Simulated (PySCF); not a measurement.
# NdH6O6 (-3): ligand-field states, part 2 of 2

PySCF 2.14.0. Atoms count from 0. Earlier steps stand in the parts before.

### Step 5. Ligand-field states: state-averaged CASSCF (axial bond length × 1.05) in water

What the job is given:

```
{"job": {"kind": "lf", "basis": {"metal": "x2c-TZVPall", "ligand": "x2c-SVPall"}, "nevpt": false, "solvent": "water", "reuse": true}, "charge": -3, "metal": "Nd", "open_shell": "f3"}
Nd     0.000000     0.000000     0.000000
O      0.000000     0.000000     2.470700
H      0.800000     0.000000     3.010700
O      0.000000     0.000000    -2.470700
H     -0.800000     0.000000    -3.010700
O      2.353000     0.000000     0.000000
H      2.893000     0.800000     0.000000
O     -2.353000     0.000000     0.000000
H     -2.893000    -0.800000     0.000000
O      0.000000     2.353000     0.000000
H      0.000000     2.893000     0.800000
O     -0.000000    -2.353000     0.000000
H     -0.000000    -2.893000    -0.800000
```

With the program's defaults for keys left out, this is: state-averaged CASSCF of the metal f shell, state-interaction spin-orbit coupling.

Log:

```text
basis functions 218, electrons 117, active (3e, 7o)
start from the orbitals of the previous structure
stage 1: DIIS on the effective Fock matrix, level shift 0.30
cycle   1  E = -10071.5370033194  dE = -1.007e+04  max|g| = 1.709e+01
cycle   2  E = -10073.0473226918  dE = -1.510e+00  max|g| = 4.457e-01
cycle   3  E = -10073.1247757718  dE = -7.745e-02  max|g| = 8.233e-02
cycle   4  E = -10073.1197129922  dE =  5.063e-03  max|g| = 1.676e-01
cycle   5  E = -10073.1275967238  dE = -7.884e-03  max|g| = 1.486e-01
cycle   6  E = -10073.1318208140  dE = -4.224e-03  max|g| = 1.010e-01
cycle   7  E = -10073.1358234974  dE = -4.003e-03  max|g| = 6.477e-02
cycle   8  E = -10073.1355196459  dE =  3.039e-04  max|g| = 6.187e-02
cycle   9  E = -10073.1347821714  dE =  7.375e-04  max|g| = 7.265e-02
cycle  10  E = -10073.1337475746  dE =  1.035e-03  max|g| = 8.368e-02
cycle  11  E = -10073.1316748212  dE =  2.073e-03  max|g| = 1.017e-01
cycle  12  E = -10073.1283817243  dE =  3.293e-03  max|g| = 1.264e-01
cycle  13  E = -10073.1219784557  dE =  6.403e-03  max|g| = 1.285e-01
cycle  14  E = -10073.1106483119  dE =  1.133e-02  max|g| = 1.819e-01
cycle  15  E = -10073.0905661561  dE =  2.008e-02  max|g| = 3.064e-01
stage 2: quasi-Newton rotations from the point of smallest gradient
cycle  17  E = -10073.1382086156  dE = -2.689e-03  max|g| = 1.126e-02
cycle  18  E = -10073.1383618494  dE = -1.532e-04  max|g| = 2.441e-03
cycle  19  E = -10073.1383676958  dE = -5.846e-06  max|g| = 1.021e-03
cycle  20  E = -10073.1383691175  dE = -1.422e-06  max|g| = 1.840e-04
cycle  21  E = -10073.1383691776  dE = -6.016e-08  max|g| = 5.046e-05
cycle  22  E = -10073.1383691864  dE = -8.760e-09  max|g| = 2.164e-05
cycle  23  E = -10073.1383691871  dE = -7.185e-10  max|g| = 8.236e-06
converged average energy = -10073.1383691871

 mult deg   label        CASSCF/cm-1   NEVPT2/cm-1
   4   1   4Au                 0.0
   4   1   4Au               159.7
   4   1   4Au               172.9
   4   1   4Au               287.8
   4   1   4Au               344.7
   4   1   4Au               499.3
   4   1   4Au               691.3
   4   1   4Au               726.3
   4   1   4Au               759.2
   4   1   4Au               788.4
   4   1   4Au               841.9
   4   1   4Au               844.2
   4   1   4Au               944.2
   2   1   2Au             14284.3
   2   1   2Au             14294.4
   2   1   2Au             14304.8
   2   1   2Au             14362.1
   2   1   2Au             14372.1
   2   1   2Au             14376.6
   4   1   4Au             14421.7
   4   1   4Au             14504.1
   2   1   2Au             14639.7
   2   1   2Au             14655.5
   2   1   2Au             14666.1
   4   1   4Au             14681.1
   2   1   2Au             14683.5
   2   1   2Au             14688.6
   4   1   4Au             14743.3
   4   1   4Au             14815.7
   4   1   4Au             14835.1
   4   1   4Au             14932.7
   4   1   4Au             15046.5
   2   1   2Au             18914.1
   2   1   2Au             18945.1
   2   1   2Au             18968.6
   2   1   2Au             18976.2
   2   1   2Au             19015.8
   2   1   2Au             19033.6
   2   1   2Au             19080.4
   2   1   2Au             19101.7
   2   1   2Au             19107.7
   2   1   2Au             21192.0
   2   1   2Au             21219.8
   2   1   2Au             21268.3
   2   1   2Au             21315.9
   2   1   2Au             21563.1
   2   1   2Au             21570.6
   2   1   2Au             21635.2
   2   1   2Au             21804.2
   2   1   2Au             21817.1
   2   1   2Au             21900.8
   2   1   2Au             21958.0
   2   1   2Au             21993.8
   2   1   2Au             22042.5
   2   1   2Au             22076.1
   2   1   2Au             22090.7
   4   1   4Au             22304.8
   4   1   4Au             22401.4
   4   1   4Au             22455.1
   4   1   4Au             22736.8

spin-orbit levels / cm-1
      0.00  x2  4Au 0.26 4Au 0.22 4Au 0.20
     33.15  x2  4Au 0.19 4Au 0.18 4Au 0.17
    227.40  x2  4Au 0.30 4Au 0.23 4Au 0.11
    451.48  x2  4Au 0.23 4Au 0.21 4Au 0.17
    522.86  x2  4Au 0.18 4Au 0.18 4Au 0.16
   1987.95  x2  4Au 0.31 4Au 0.19 4Au 0.14
   2001.27  x2  4Au 0.29 4Au 0.16 4Au 0.14
   2128.72  x2  4Au 0.31 4Au 0.28 4Au 0.07
   2299.16  x2  4Au 0.15 4Au 0.13 4Au 0.13
   2307.20  x2  4Au 0.17 4Au 0.14 4Au 0.14
   2333.64  x2  4Au 0.16 4Au 0.14 4Au 0.14
   4017.83  x2  4Au 0.34 4Au 0.24 4Au 0.12
   4031.95  x2  4Au 0.32 4Au 0.19 4Au 0.13
   4175.29  x2  4Au 0.31 4Au 0.28 4Au 0.09
   4362.86  x2  4Au 0.18 4Au 0.13 4Au 0.13
   4371.89  x2  4Au 0.25 4Au 0.14 4Au 0.11
   4375.98  x2  4Au 0.23 4Au 0.12 4Au 0.10
   4408.46  x2  4Au 0.19 4Au 0.18 4Au 0.14
   6059.21  x2  4Au 0.27 4Au 0.27 4Au 0.22
   6106.12  x2  4Au 0.29 4Au 0.21 4Au 0.18
   6291.77  x2  4Au 0.37 4Au 0.33 4Au 0.10
   6523.31  x2  4Au 0.27 4Au 0.11 4Au 0.11
   6579.40  x2  4Au 0.21 4Au 0.15 4Au 0.15
   6611.72  x2  4Au 0.20 4Au 0.20 4Au 0.18
   6671.54  x2  4Au 0.27 4Au 0.17 4Au 0.14
   6685.98  x2  4Au 0.31 4Au 0.21 4Au 0.15
  15413.46  x2  2Au 0.28 2Au 0.23 2Au 0.21
  15538.76  x2  4Au 0.18 2Au 0.15 4Au 0.14
  15587.91  x2  2Au 0.21 2Au 0.18 2Au 0.10
  15650.03  x2  2Au 0.14 4Au 0.12 4Au 0.09
```

It took 26 s on 1 thread of Intel Xeon Platinum 8559C, shared host; peak memory 0.69 GiB.

Warnings kept with the result: spin Hamiltonian not valid, low-lying orbital states.

From this job:

| quantity | value |
| --- | --- |
| spin-orbit constant ζ | 918 cm⁻¹ |

Powder susceptibility:

| T (K) | χT (cm³ K/mol) | μ(eff) |
| --- | --- | --- |
| 2 | 0.595 | 2.18 |
| 20 | 0.890 | 2.67 |
| 100 | 1.198 | 3.10 |
| 300 | 1.507 | 3.47 |

### Step 6. Ligand-field states: state-averaged CASSCF (axial bond length × 1.1) in water

The job, as its differences from that of step 5:

```diff
@@ -2,6 +2,6 @@
 Nd     0.000000     0.000000     0.000000
-O      0.000000     0.000000     2.470700
-H      0.800000     0.000000     3.010700
-O      0.000000     0.000000    -2.470700
-H     -0.800000     0.000000    -3.010700
+O      0.000000     0.000000     2.588300
+H      0.800000     0.000000     3.128300
+O      0.000000     0.000000    -2.588300
+H     -0.800000     0.000000    -3.128300
 O      2.353000     0.000000     0.000000
```

Method: state-averaged CASSCF of the metal f shell, state-interaction spin-orbit coupling.

Log:

```text
basis functions 218, electrons 117, active (3e, 7o)
start from the orbitals of the previous structure
stage 1: DIIS on the effective Fock matrix, level shift 0.30
cycle   1  E = -10072.8957028270  dE = -1.007e+04  max|g| = 6.419e+00
cycle   2  E = -10073.1183844761  dE = -2.227e-01  max|g| = 1.690e-01
cycle   3  E = -10073.1301888644  dE = -1.180e-02  max|g| = 3.962e-02
cycle   4  E = -10073.1276195275  dE =  2.569e-03  max|g| = 9.636e-02
cycle   5  E = -10073.1274674731  dE =  1.521e-04  max|g| = 1.017e-01
cycle   6  E = -10073.1289399309  dE = -1.472e-03  max|g| = 8.345e-02
cycle   7  E = -10073.1287268646  dE =  2.131e-04  max|g| = 9.682e-02
cycle   8  E = -10073.1278209331  dE =  9.059e-04  max|g| = 1.009e-01
cycle   9  E = -10073.1259873742  dE =  1.834e-03  max|g| = 1.208e-01
cycle  10  E = -10073.1228795712  dE =  3.108e-03  max|g| = 1.469e-01
cycle  11  E = -10073.1173755082  dE =  5.504e-03  max|g| = 1.819e-01
cycle  12  E = -10073.1076534590  dE =  9.722e-03  max|g| = 2.409e-01
cycle  13  E = -10073.0923291425  dE =  1.532e-02  max|g| = 3.178e-01
cycle  14  E = -10073.0533778969  dE =  3.895e-02  max|g| = 4.382e-01
cycle  15  E = -10072.9721536829  dE =  8.122e-02  max|g| = 6.626e-01
stage 2: quasi-Newton rotations from the point of smallest gradient
cycle  17  E = -10073.1323058640  dE = -2.117e-03  max|g| = 6.836e-03
cycle  18  E = -10073.1324567889  dE = -1.509e-04  max|g| = 4.236e-03
cycle  19  E = -10073.1324707524  dE = -1.396e-05  max|g| = 1.610e-03
cycle  20  E = -10073.1324726766  dE = -1.924e-06  max|g| = 1.976e-04
cycle  21  E = -10073.1324727936  dE = -1.170e-07  max|g| = 1.231e-04
cycle  22  E = -10073.1324728112  dE = -1.753e-08  max|g| = 2.531e-05
cycle  23  E = -10073.1324728133  dE = -2.181e-09  max|g| = 8.596e-06
converged average energy = -10073.1324728133

 mult deg   label        CASSCF/cm-1   NEVPT2/cm-1
   4   1   4Au                 0.0
   4   1   4Au               108.4
   4   1   4Au               126.2
   4   1   4Au               206.4
   4   1   4Au               420.5
   4   1   4Au               571.8
   4   1   4Au               648.4
   4   1   4Au               701.5
   4   1   4Au               727.2
   4   1   4Au               760.7
   4   1   4Au               814.7
   4   1   4Au               831.6
   4   1   4Au               932.1
   2   1   2Au             14287.2
   2   1   2Au             14303.4
   2   1   2Au             14314.4
   4   1   4Au             14341.6
   2   1   2Au             14362.7
   2   1   2Au             14379.7
   2   1   2Au             14385.3
   4   1   4Au             14439.0
   2   1   2Au             14619.3
   2   1   2Au             14643.0
   2   1   2Au             14653.7
   2   1   2Au             14669.3
   2   1   2Au             14676.8
   4   1   4Au             14736.6
   4   1   4Au             14754.0
   4   1   4Au             14815.6
   4   1   4Au             14868.9
   4   1   4Au             14940.2
   4   1   4Au             15025.2
   2   1   2Au             18859.3
   2   1   2Au             18890.3
   2   1   2Au             18973.8
   2   1   2Au             18980.2
   2   1   2Au             19047.4
   2   1   2Au             19064.7
   2   1   2Au             19122.2
   2   1   2Au             19153.4
   2   1   2Au             19158.3
   2   1   2Au             21098.7
   2   1   2Au             21125.9
   2   1   2Au             21189.5
   2   1   2Au             21237.1
   2   1   2Au             21547.0
   2   1   2Au             21611.7
   2   1   2Au             21675.3
   2   1   2Au             21837.7
   2   1   2Au             21864.2
   2   1   2Au             21922.0
   2   1   2Au             21951.2
   2   1   2Au             22027.0
   2   1   2Au             22055.1
   2   1   2Au             22124.1
   2   1   2Au             22129.8
   4   1   4Au             22327.3
   4   1   4Au             22427.6
   4   1   4Au             22519.8
   4   1   4Au             22689.6

spin-orbit levels / cm-1
      0.00  x2  4Au 0.22 4Au 0.22 4Au 0.19
     26.32  x2  4Au 0.22 4Au 0.20 4Au 0.18
    309.66  x2  4Au 0.31 4Au 0.28 4Au 0.06
    448.08  x2  4Au 0.24 4Au 0.21 4Au 0.16
    536.46  x2  4Au 0.21 4Au 0.17 4Au 0.15
   1973.35  x2  4Au 0.36 4Au 0.22 4Au 0.16
   1993.74  x2  4Au 0.34 4Au 0.20 4Au 0.15
   2224.71  x2  4Au 0.32 4Au 0.31 4Au 0.06
   2306.35  x2  4Au 0.17 4Au 0.16 4Au 0.15
   2325.98  x2  4Au 0.19 4Au 0.14 4Au 0.13
   2346.82  x2  4Au 0.18 4Au 0.13 4Au 0.12
   4002.63  x2  4Au 0.40 4Au 0.25 4Au 0.15
   4023.77  x2  4Au 0.37 4Au 0.19 4Au 0.18
   4282.53  x2  4Au 0.32 4Au 0.29 4Au 0.07
   4373.83  x2  4Au 0.24 4Au 0.15 4Au 0.09
   4386.86  x2  4Au 0.19 4Au 0.15 4Au 0.14
   4398.66  x2  4Au 0.20 4Au 0.18 4Au 0.14
   4423.52  x2  4Au 0.18 4Au 0.18 4Au 0.16
   6053.14  x2  4Au 0.32 4Au 0.29 4Au 0.16
   6095.26  x2  4Au 0.35 4Au 0.28 4Au 0.15
   6403.46  x2  4Au 0.39 4Au 0.33 4Au 0.06
   6529.41  x2  4Au 0.28 4Au 0.15 4Au 0.12
   6612.27  x2  4Au 0.18 4Au 0.17 4Au 0.17
   6628.60  x2  4Au 0.26 4Au 0.16 4Au 0.15
   6685.40  x2  4Au 0.27 4Au 0.24 4Au 0.10
   6706.31  x2  4Au 0.31 4Au 0.25 4Au 0.08
  15447.47  x2  2Au 0.24 2Au 0.20 2Au 0.18
  15537.10  x2  4Au 0.26 4Au 0.25 2Au 0.07
  15622.75  x2  2Au 0.19 2Au 0.14 2Au 0.13
  15663.59  x2  2Au 0.22 2Au 0.09 2Au 0.07
```

Run time: 26 s. Hardware: 1 thread of Intel Xeon Platinum 8559C, shared host; peak memory 0.69 GiB.

Warnings kept with the result: spin Hamiltonian not valid, low-lying orbital states.

In short:

```csv
quantity,value
spin-orbit constant ζ,919 cm⁻¹
```

Powder susceptibility:

```
T (K)  χT (cm³ K/mol)  μ(eff)
    2           0.681    2.33
   20           1.029    2.87
  100           1.250    3.16
  300           1.513    3.48
```

### Step 7. Ligand field across the series

From the CASSCF states (cm⁻¹; the spread is that of the fitted one-electron ligand-field levels):

```
step                   setting  ground state  next state  orbital spread    ζ  μ(eff), 300 K
   2                  as given           4Au  4Au at 227            1632  917           3.44
   3   axial bond length × 0.9           4Au   4Au at 90            2800  912           3.29
   4  axial bond length × 0.95           4Au  4Au at 154            2090  915           3.38
   5  axial bond length × 1.05           4Au  4Au at 160            1665  918           3.47
   6   axial bond length × 1.1           4Au  4Au at 108            1730  919           3.48
```

### Step 8. What came out

The summary covers parts 1 to 2.

```
                                                                 quantity       value
           spin-orbit constant ζ (step 2, state-averaged CASSCF in water)    917 cm⁻¹
        ground multiplicity, μ(eff) at 300 K (step 2, 6 donors at 2.35 Å)  4, 3.44 μB
ground multiplicity, μ(eff) at 300 K (step 3, 6 donors at 2.12 to 2.35 Å)  4, 3.29 μB
ground multiplicity, μ(eff) at 300 K (step 4, 6 donors at 2.24 to 2.35 Å)  4, 3.38 μB
ground multiplicity, μ(eff) at 300 K (step 5, 6 donors at 2.35 to 2.47 Å)  4, 3.47 μB
ground multiplicity, μ(eff) at 300 K (step 6, 6 donors at 2.35 to 2.59 Å)  4, 3.48 μB
```

**Reading.** In step 2, χT goes from 0.49 at 2 K to 1.48 cm³ K/mol at 300 K, as higher levels fill or mix in. The spread of the ligand-field levels runs from 1632 cm⁻¹ (as given) to 2800 cm⁻¹ (axial bond length × 0.9); μ(eff) at 300 K: 3.29 to 3.48 μB.
